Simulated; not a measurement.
# ZnSe: the cost of one run

Method: DFT PBE+D3(BJ), scalar-relativistic, plane waves, PAW.

7 further runs of the same task are left out: 7 set aside as unsound or not needed.

## (1) The starting structure

The structure is trigonal, space group P3m1 (No. 156). The conventional cell has a = 4.065 Å, b = 4.065 Å, c = 18.012 Å, α = 90.00°, β = 90.00°, γ = 120.00°. Zn (site symmetry 3m) has 3 Se at 2.36 Å as nearest neighbours. Se (site symmetry 3m) is surrounded by 3 Zn at 2.36 Å.

As a file:

```cif
data_structure
_symmetry_space_group_name_H-M 'P3m1'
_symmetry_Int_Tables_number 156
_cell_length_a 4.0654
_cell_length_b 4.0654
_cell_length_c 18.0125
_cell_angle_alpha 90.000
_cell_angle_beta 90.000
_cell_angle_gamma 120.000
_cell_volume 257.82
loop_
_atom_site_label
_atom_site_type_symbol
_atom_site_symmetry_multiplicity
_atom_site_Wyckoff_symbol
_atom_site_fract_x
_atom_site_fract_y
_atom_site_fract_z
_atom_site_occupancy
Zn1 Zn 1 b 0.33333 0.66667 0.26405 1
Se1 Se 1 c 0.66667 0.33333 0.24983 1
Zn2 Zn 1 c 0.66667 0.33333 0.48092 1
Se2 Se 1 b 0.33333 0.66667 0.46669 1
```

This is the geometry of the first run shown, built on a cell relaxed beforehand with the same method.

## (2) Plan of the line

Atoms count from 1 in the order of the input.

The upper layer of a bilayer is slid over the lower one; relaxed at each slide: nothing; the origin of the map has Se4 above Zn1; the distance between the facing planes is held at 3.65 Å.

First coordinate, slide of the upper layer along the first cell vector, from Se4 above Zn1: 9 values from 0.000 to 0.889, periodic. Second coordinate, slide of the upper layer along the second cell vector, from Se4 above Zn1: 9 values from 0.000 to 0.889, periodic.

Nothing else is relaxed. Points are written as (first, second).

The two vectors of the plane (Å): (4.065, 0.000, 0.000); (-2.033, 3.521, 0.000).

## (3) Point (0/9, 0/9) of the map's two axes

A dipole layer in the vacuum cancels the field that periodic copies would set up if the slab's two faces differ.

Input file input.yaml:

```yaml
crystal:
  lattice:
    - [4.0653986878, 0.0, 0.0]
    - [-2.0326993439, 3.5207385402, 0.0]
    - [0.0, 0.0, 18.0124955891]
  atoms:
    - { symbol: Zn, position: [0.3333333333, 0.6666666667, 0.2640526834] }
    - { symbol: Se, position: [0.6666666667, 0.3333333333, 0.2498265705] }
    - { symbol: Zn, position: [0.6666666667, 0.3333333333, 0.4809159034] }
    - { symbol: Se, position: [0.3333333333, 0.6666666667, 0.4666897906] }
basis:
  ecutwfc: 420
kpoints:
  mp_grid: { grid: [9, 9, 1] }
hamiltonian:
  xc: pbe
  pseudopotentials: { kind: paw, paw: { folder: soft_1 } }
  dispersion: d3bj
scf:
  occupations: { method: gaussian, width: 0.05 }
output:
  forces: true
  eigenvalues: true
efield:
  axis: 3
  dipole_correction: true
  ramp_width: 0.04
```

Launch:

```
dft run input.yaml --threads 1 --pin off --max-ram 3072MiB --backend cpu --events-out ev --progress --plain --runs-dir out
```

What time and memory should one allow on 1 thread of Arm Neoverse N1, shared host?

About 23 s, with a peak of 0.43 GiB.
